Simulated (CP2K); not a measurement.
# C2H10GeSi (SMILES [CH3][GeH]([CH3])[SiH3]) at PM6

Aim: the vertical electron affinity of C2H10GeSi at PM6, from 2 runs. 

The results are computed with CP2K 2026.2.

5 further runs of the same task are left out: 1 that didn't finish, 4 set aside as unsound or not needed.

## 1. The molecule

C2H10GeSi has 14 atoms, charge 0, and is taken as a singlet. As SMILES, `[CH3][GeH]([CH3])[SiH3]`. The shape comes from a force field and isn't a relaxed structure.

Bond lengths: C1–Ge2 1.904 Å, Ge2–C3 1.915 Å, Ge2–Si4 2.307 Å, C1–H5 1.149 Å, C1–H6 1.172 Å, C1–H7 1.091 Å, Ge2–H8 1.518 Å, C3–H9 1.133 Å, C3–H10 1.148 Å, C3–H11 1.105 Å, Si4–H12 1.480 Å, Si4–H13 1.386 Å, Si4–H14 1.548 Å. Some angles: C1–Ge2–C3 108.4°, C1–Ge2–Si4 108.4°, C3–Ge2–Si4 107.9°, C1–Ge2–H8 111.4°, C3–Ge2–H8 108.3°, Si4–Ge2–H8 112.3°, Ge2–C1–H5 110.7°, Ge2–C1–H6 109.9°, Ge2–C1–H7 113.2°, Ge2–C3–H9 112.6°.

## 2. Energy and forces at PM6

File molecule.inp:

```
&GLOBAL
 PROJECT molecule
 RUN_TYPE ENERGY_FORCE
 PRINT_LEVEL MEDIUM
&END GLOBAL

&FORCE_EVAL
 METHOD QS
 &DFT
  &QS
   METHOD PM6
   EPS_DEFAULT 1.0E-10
   &SE
    &COULOMB
     CUTOFF [angstrom] 50
     RC_RANGE [angstrom] 0
    &END COULOMB
    &EXCHANGE
     CUTOFF [angstrom] 50
     RC_RANGE [angstrom] 0
    &END EXCHANGE
   &END SE
  &END QS
  &POISSON
   PERIODIC NONE
   POISSON_SOLVER ANALYTIC
  &END POISSON
  &SCF
   SCF_GUESS ATOMIC
   EPS_SCF 1.0E-07
   MAX_SCF 40
   &OT
    MINIMIZER DIIS
    PRECONDITIONER FULL_SINGLE_INVERSE
   &END OT
   &OUTER_SCF
    EPS_SCF 1.0E-07
    MAX_SCF 5
   &END OUTER_SCF
  &END SCF
  &PRINT
   &MOMENTS
    PERIODIC F
    REFERENCE COM
    MAX_MOMENT 1
   &END MOMENTS
   &MO_CUBES
    NLUMO 3
    NHOMO -1
    WRITE_CUBE F
   &END MO_CUBES
   &HIRSHFELD OFF
   &END HIRSHFELD
  &END PRINT
 &END DFT
 &SUBSYS
  &CELL
   ABC 13.8 15 14.1
   PERIODIC NONE
  &END CELL
  &COORD
   UNIT bohr
   C     -1.3511542     2.0531874    -2.4721397
   Ge    -0.7950078     0.3923071     0.6714197
   C      2.2875135     1.6446286     2.0957063
   Si    -0.2845928    -3.8688363    -0.0933525
   H     -3.2250066     1.4095467    -3.3599330
   H     -1.6104246     4.2267504    -2.1399259
   H      0.1901064     1.7882478    -3.8159240
   H     -2.9203828     0.9180290     2.5242962
   H      2.1913264     3.7322091     2.5607679
   H      2.7327329     0.6457194     3.9699366
   H      3.9039852     1.2895491     0.8224088
   H      0.1181079    -5.1941012     2.3370243
   H      1.5788662    -4.2815525    -1.8857577
   H     -2.8406363    -4.8108648    -1.1602918
  &END COORD
  &TOPOLOGY
   &CENTER_COORDINATES
   &END CENTER_COORDINATES
  &END TOPOLOGY
 &END SUBSYS
 &PRINT
  &FORCES ON
  &END FORCES
 &END PRINT
&END FORCE_EVAL
```

On the command line:

```sh
OMP_NUM_THREADS=1 cp2k.psmp molecule.inp > molecule.out
```

Output:

```text
CP2K| version string:                                       CP2K version 2026.2
 CP2K| Input file name                                              molecule.inp

 GLOBAL| Basis set file name                                           BASIS_SET
 GLOBAL| Potential file name                                           POTENTIAL
 GLOBAL| Coordinate file name                                      __STD_INPUT__
 GLOBAL| Method name                                                        CP2K
 GLOBAL| Project name                                                   molecule
 GLOBAL| Run type                                                   ENERGY_FORCE
 GLOBAL| FFT library                                                       FFTW3
 GLOBAL| Diagonalization library                                       ScaLAPACK
 GLOBAL| Global print level                                               MEDIUM
 GLOBAL| Total number of message passing processes                             1
 GLOBAL| Number of threads for this process                                    1
 GLOBAL| CPU model name                                 Intel(R) Xeon(R) 6975P-C

 CELL| Volume [angstrom^3]:                                          2918.700000
 CELL| Vector a [angstrom]:      13.800     0.000     0.000   |a| =    13.800000
 CELL| Vector b [angstrom]:       0.000    15.000     0.000   |b| =    15.000000
 CELL| Vector c [angstrom]:       0.000     0.000    14.100   |c| =    14.100000
 CELL| Angle (b,c), alpha [degree]:                                    90.000000
 CELL| Angle (a,c), beta  [degree]:                                    90.000000
 CELL| Angle (a,b), gamma [degree]:                                    90.000000
 CELL| Numerically orthorhombic:                                             YES
 CELL| Periodicity                                                          NONE

 GENERATE|  Preliminary Number of Bonds generated:                             0
 GENERATE|  Achieved consistency in connectivity generation.

                                   2008 - 2015

 SEMIEMPIRICAL|                             Coulomb Integral cutoff/taper values
 SEMIEMPIRICAL| Cutoff [a.u.]                                             94.486
 SEMIEMPIRICAL| Taper  [a.u.]                                             94.486
 SEMIEMPIRICAL| Range  [a.u.]                                              0.000

 SEMIEMPIRICAL|                            Exchange Integral cutoff/taper values
 SEMIEMPIRICAL| Cutoff [a.u.]                                             94.486
 SEMIEMPIRICAL| Taper  [a.u.]                                             94.486
 SEMIEMPIRICAL| Range  [a.u.]                                              0.000

 ATOMIC KIND INFORMATION

  1. Atomic kind: C                                     Number of atoms:       2

     Orbital Basis Set                                             Carbon_STO-6G

       Number of orbital shell sets:                                           2
       Number of orbital shells:                                               2
       Number of primitive Cartesian functions:                               12
       Number of Cartesian basis functions:                                    4
       Number of spherical basis functions:                                    4
       Norm type:                                                              2

     AE Potential information for                                         Carbon
       Gaussian exponent of the core charge distribution:               3.373250
       Electronic configuration (s p d ...):                       2   2   0   0

  2. Atomic kind: Ge                                    Number of atoms:       1

     Orbital Basis Set                                          Germanium_STO-6G

       Number of orbital shell sets:                                           2
       Number of orbital shells:                                               2
       Number of primitive Cartesian functions:                               12
       Number of Cartesian basis functions:                                    4
       Number of spherical basis functions:                                    4
       Norm type:                                                              2

     AE Potential information for                                      Germanium
       Gaussian exponent of the core charge distribution:               1.343725
       Electronic configuration (s p d ...):                       2   2   0   0

  3. Atomic kind: Si                                    Number of atoms:       1

     Orbital Basis Set                                            Silicon_STO-6G

       Number of orbital shell sets:                                           3
       Number of orbital shells:                                               3
       Number of primitive Cartesian functions:                               18
       Number of Cartesian basis functions:                                   10
       Number of spherical basis functions:                                    9
       Norm type:                                                              2

     AE Potential information for                                        Silicon
       Gaussian exponent of the core charge distribution:               1.623245
       Electronic configuration (s p d ...):                       2   2   0   0

  4. Atomic kind: H                                     Number of atoms:      10

     Orbital Basis Set                                           Hydrogen_STO-6G

       Number of orbital shell sets:                                           1
       Number of orbital shells:                                               1
       Number of primitive Cartesian functions:                                6
       Number of Cartesian basis functions:                                    1
       Number of spherical basis functions:                                    1
       Norm type:                                                              2

     AE Potential information for                                       Hydrogen
       Gaussian exponent of the core charge distribution:              12.500000
       Electronic configuration (s p d ...):                       1   0   0   0

 MOLECULE KIND INFORMATION

 All atoms are their own molecule, skipping detailed information

 TOTAL NUMBERS AND MAXIMUM NUMBERS

  Total number of            - Atomic kinds:                                   4
                             - Atoms:                                         14
                             - Shell sets:                                    19
                             - Shells:                                        19
                             - Primitive Cartesian functions:                114
                             - Cartesian basis functions:                     32
                             - Spherical basis functions:                     31

  Maximum angular momentum of the orbital basis functions:                     2

 MODULE QUICKSTEP: ATOMIC COORDINATES IN ANGSTROM

   Atom Kind Element         X             Y             Z       Z(eff)     Mass
      1    1 C     6      6.005350      8.842450      5.701050   4.0000  12.0107
      2    2 Ge   32      6.299650      7.963550      7.364550   4.0000  72.6400
      3    1 C     6      7.930850      8.626250      8.118250   4.0000  12.0107
[... 10 lines of this table left out ...]
     14    4 H     1      5.217150      5.210150      6.395250   1.0000   1.0079

 SCF PARAMETERS         Density guess:                                    ATOMIC
                        --------------------------------------------------------
                        max_scf:                                              40
                        max_scf_history:                                       0
                        max_diis:                                              4
                        --------------------------------------------------------
                        eps_scf:                                        1.00E-07
                        eps_scf_history:                                0.00E+00
                        eps_diis:                                       0.00E+00
                        eps_eigval:                                     1.00E-05
                        --------------------------------------------------------
                        level_shift [a.u.]:                             0.000000
                        --------------------------------------------------------
                        Outer loop SCF in use
                        No variables optimised in outer loop
                        eps_scf                                         1.00E-07
                        max_scf                                                5
                        No outer loop optimization
                        step_size                                       5.00E-01

 PW_GRID| Information for grid number                                          1
 PW_GRID| Cutoff [a.u.]                                                      1.0
 PW_GRID| spherical cutoff:                                                   NO
 PW_GRID|   Bounds   1             -6       5                Points:          12
 PW_GRID|   Bounds   2             -7       7                Points:          15
 PW_GRID|   Bounds   3             -6       5                Points:          12
 PW_GRID| Volume element (a.u.^3)   9.119         Volume (a.u.^3)     19696.3641
 PW_GRID| Grid span                                                    FULLSPACE

 POISSON| Solver                                                        ANALYTIC
 POISSON| Periodicity                                                       NONE

 Extrapolation method: initial_guess

 Number of electrons:                                                         26
 Number of occupied orbitals:                                                 13
 Number of molecular orbitals:                                                13

 Number of orbital functions:                                                 31
 Number of independent orbital functions:                                     31

 SCF WAVEFUNCTION OPTIMIZATION

  ----------------------------------- OT ---------------------------------------
  Minimizer      : DIIS                : direct inversion
                                         in the iterative subspace
                                         using   7 DIIS vectors
                                         safer DIIS on
  Preconditioner : FULL_SINGLE_INVERSE : inversion of
                                         H + eS - 2*(Sc)(c^T*H*c+const)(Sc)^T
  Precond_solver : DEFAULT
  stepsize       :    0.08000000                  energy_gap     :    0.08000000
  eps_taylor     :   0.10000E-15                  max_taylor     :             4
  ----------------------------------- OT ---------------------------------------

  Step     Update method      Time    Convergence         Total energy    Change
  ------------------------------------------------------------------------------
     1 OT DIIS     0.80E-01    0.0     0.21801395       -14.0009281853 -1.40E+01
     2 OT DIIS     0.80E-01    0.0     0.18894527       -15.4619795704 -1.46E+00
     3 OT DIIS     0.80E-01    0.0     0.14587535       -16.3287937106 -8.67E-01
[... 36 lines of this table left out ...]
    40 OT DIIS     0.80E-01    0.0     0.00066093       -19.2623120364 -6.86E-05

  Leaving inner SCF loop after reaching    40 steps.

  Core-core repulsion energy [eV]:                           1495.49567091332983
  Core Hamiltonian energy [eV]:                              -815.13831303172572
  Two-electron integral energy [eV]:                        -2409.02304933707092
  Electronic energy [eV]:                                   -2019.64983770026129

  Total energy [eV]:                                         -524.15416678693146

  Atomic reference energy [eV]:                               533.96947458143848
  Heat of formation [kcal/mol]:                               226.34639281342189

  outer SCF iter =    1 RMS gradient =   0.66E-03 energy =        -19.2623120364

  ----------------------------------- OT ---------------------------------------
  Minimizer      : DIIS                : direct inversion
                                         in the iterative subspace
                                         using   7 DIIS vectors
                                         safer DIIS on
  Preconditioner : FULL_SINGLE_INVERSE : inversion of
                                         H + eS - 2*(Sc)(c^T*H*c+const)(Sc)^T
  Precond_solver : DEFAULT
  stepsize       :    0.08000000                  energy_gap     :    0.08000000
  eps_taylor     :   0.10000E-15                  max_taylor     :             4
  ----------------------------------- OT ---------------------------------------

  Step     Update method      Time    Convergence         Total energy    Change
  ------------------------------------------------------------------------------
     1 OT DIIS     0.80E-01    0.0     0.00418596       -19.2624706864 -1.59E-04
     2 OT DIIS     0.80E-01    0.0     0.00323259       -19.2629701074 -4.99E-04
     3 OT DIIS     0.80E-01    0.0     0.00103811       -19.2637267191 -7.57E-04
[... 15 lines of this table left out ...]
    19 OT DIIS     0.80E-01    0.0     0.00000008       -19.2638320646 -4.58E-13

  *** SCF run converged in    19 steps ***

  Core-core repulsion energy [eV]:                           1495.49567091332983
  Core Hamiltonian energy [eV]:                              -814.84669877758461
  Two-electron integral energy [eV]:                        -2409.68900198508982
  Electronic energy [eV]:                                   -2019.69119977012951

  Total energy [eV]:                                         -524.19552885679980

  Atomic reference energy [eV]:                               533.96947458143848
  Heat of formation [kcal/mol]:                               225.39256074722616

  outer SCF iter =    2 RMS gradient =   0.83E-07 energy =        -19.2638320646
  outer SCF loop converged in   2 iterations or   59 steps

 POPULATION ANALYSIS

  # Atom   Element   Kind        Atomic population                    Net charge
       1      C         1                 4.577352                     -0.577352
       3      C         1                 4.582906                     -0.582906
       2      Ge        2                 4.051800                     -0.051800
[... 10 lines of this table left out ...]
      14      H         4                 0.996580                      0.003420
 # Total charge                          26.000000                      0.000000

 SE_DIPOLE| Dipole type                                             non-periodic
 SE_DIPOLE| Moment [a.u.]          -0.02799467      -0.00538615      -0.04343198
 SE_DIPOLE| Moment [Debye]         -0.07115535      -0.01369022      -0.11039307
 SE_DIPOLE| Derivative [a.u.]       0.00000000       0.00000000       0.00000000

 *** WARNING in qs_scf_post_se.F:140 :: Printing of MO cube files not ***
 *** implemented for Semi-Empirical method.                           ***

 ENERGY| Total FORCE_EVAL ( QS ) energy [hartree]            -19.263832064554148

 FORCES| Atomic forces [hartree/bohr]
 FORCES|   Atom     x               y               z               |f|
 FORCES|      1 -3.21983797E-02  3.63070334E-02 -1.44452817E-02   5.06320303E-02
 FORCES|      2 -3.50969339E-03 -7.77234222E-03  8.48465204E-03   1.20298201E-02
 FORCES|      3  1.95104175E-02  9.89473095E-03  2.93932338E-02   3.66404733E-02
[... 11 lines of this table left out ...]
 FORCES| Sum    -1.59594560E-16  3.60822483E-16 -6.93889390E-18
 FORCES| Total atomic force                                       3.94602884E-16

 MEMORY| Estimated peak process memory [MiB]                                 188

 -------------------------------------------------------------------------------
 ----                             MULTIGRID INFO                            ----
 -------------------------------------------------------------------------------
 total grid count     :          2352              cutoff [a.u.]            1.00

 -------------------------------------------------------------------------------
 -                                                                             -
 -                                T I M I N G                                  -
 -                                                                             -
 -------------------------------------------------------------------------------
 SUBROUTINE                       CALLS  ASD         SELF TIME        TOTAL TIME
                                MAXIMUM       AVERAGE  MAXIMUM  AVERAGE  MAXIMUM
 CP2K                                 1  1.0    0.003    0.003    0.439    0.439
 qs_forces                            1  2.0    0.000    0.000    0.431    0.431
 qs_energies                          1  3.0    0.000    0.000    0.428    0.428
 scf_env_do_scf                       1  4.0    0.000    0.000    0.425    0.425
 scf_env_do_scf_inner_loop           59  5.0    0.003    0.003    0.414    0.414
 qs_scf_new_mos                      59  6.0    0.000    0.000    0.369    0.369
 qs_scf_loop_do_ot                   59  7.0    0.000    0.000    0.369    0.369
 ot_scf_mini                         59  8.0    0.000    0.000    0.350    0.350
 dbcsr_multiply_generic            1272 11.2    0.018    0.018    0.316    0.316
 ot_mini                             59  9.0    0.000    0.000    0.233    0.233
 qs_ot_get_derivative                59 10.0    0.000    0.000    0.197    0.197
 make_m2s                          2544 12.2    0.010    0.010    0.160    0.160
 make_images                       2544 13.2    0.023    0.023    0.099    0.099
 qs_ot_get_derivative_diag           39 11.0    0.000    0.000    0.099    0.099
 qs_ot_get_p                         61  8.9    0.000    0.000    0.088    0.088
 -------------------------------------------------------------------------------

 -------------------------------------------------------------------------------
```

It took 1.3 s on 1 thread of Intel Xeon 6975P-C (Granite Rapids), shared host; peak memory 0.19 GiB.

(Part 1 of 2 ends here.)
